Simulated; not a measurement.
**Li3B: what a guessed cell relaxes into**

The task: take a trial cell of Li3B to zero force and stress.

Computed with an electronic-structure code (DFT PBE, scalar-relativistic, plane waves, PAW, unless a step's input says otherwise).

### 1 The system as given

The structure is tetragonal, space group P4/nmm (No. 129). Conventional cell: a = 5.179 Å, b = 5.179 Å, c = 3.843 Å, α = 90.00°, β = 90.00°, γ = 90.00°. Around Li (site symmetry 2/m) lie 2 B at 1.85 Å. Li (site symmetry 4mm) is surrounded by 2 B at 1.69 to 2.15 Å. B (site symmetry 4mm) is surrounded by 6 Li at 1.69 to 2.15 Å.

Coordinates:

```
CELL_PARAMETERS angstrom
5.17879 0.00000 0.00000
0.00000 5.17879 0.00000
0.00000 0.00000 3.84256
ATOMIC_POSITIONS crystal
Li 0.25000 0.75000 0.00000
Li 0.75000 0.75000 0.00000
Li 0.75000 0.25000 0.00000
Li 0.25000 0.25000 0.00000
Li 0.50000 0.00000 0.49400
Li 0.00000 0.50000 0.50600
B 0.50000 0.00000 0.93360
B 0.00000 0.50000 0.06640
```

The cell is invented: species swapped into a database cell of WO3 (P4/nmm, No. 129), with B on the W sites and Li on the O sites. Lengths come from tabulated atomic sizes and are only a guess.

### 2 The guess as it stands, on a coarse mesh

Contents of input.yaml:

```yaml
crystal:
  lattice:
    - [5.17879021, 0.0, 0.0]
    - [0.0, 5.17879021, 0.0]
    - [0.0, 0.0, 3.84256432]
  atoms:
    - { symbol: Li, position: [0.25, 0.75, 0.0] }
    - { symbol: Li, position: [0.75, 0.75, 0.0] }
    - { symbol: Li, position: [0.75, 0.25, 0.0] }
    - { symbol: Li, position: [0.25, 0.25, 0.0] }
    - { symbol: Li, position: [0.5, 0.0, 0.49399999] }
    - { symbol: Li, position: [0.0, 0.5, 0.50600001] }
    - { symbol: B, position: [0.5, 0.0, 0.93360001] }
    - { symbol: B, position: [0.0, 0.5, 0.06639999] }
basis:
  ecutwfc: 420
kpoints:
  mp_grid: { grid: [4, 4, 4] }
hamiltonian:
  xc: pbe
scf:
  occupations: { method: gaussian, width: 0.1 }
  lower_state_search: "off"
output:
  forces: true
  stress: true
  eigenvalues: true
```

Started as:

```
$ dft run input.yaml --threads 1 --pin off --max-ram 2048MiB --backend cpu --events-out ev --progress --plain --runs-dir out
```

The session goes on with these runs: coarse relaxation; full relaxation.

Before running it: what results should come out? Wanted: conventional cell; volume; energy over the elements; gap on the mesh.

The runs gave:

```
                              quantity                                                                      value
symmetry at the end (tolerance 0.05 Å)                                                space group Pm-3m (No. 221)
                     conventional cell  a = 4.452 Å, b = 4.452 Å, c = 4.452 Å, α = 90.00°, β = 90.00°, γ = 90.00°
                                volume                                                              22.05 Å³/atom
              energy over the elements                                                              +0.70 eV/atom
                       gap on the mesh                                                               none (metal)
```

The symmetry goes from space group P4/nmm (No. 129) to space group Pm-3m (No. 221), and the volume per atom grows by 71.2 %. With a positive formation energy it can't be a ground state. Symmetry constrained the relaxation, so the end can be a saddle point.

Wall time of the runs, where recorded: PBE single point (8 atoms), 4 s; PBE cell relaxation (2 runs, 4 to 8 atoms), 12 to 53 s each. They ran on one thread of Arm Neoverse N1. Each time covers all that its run computed. The hosts were shared, so the times are rough. The program was a development build.
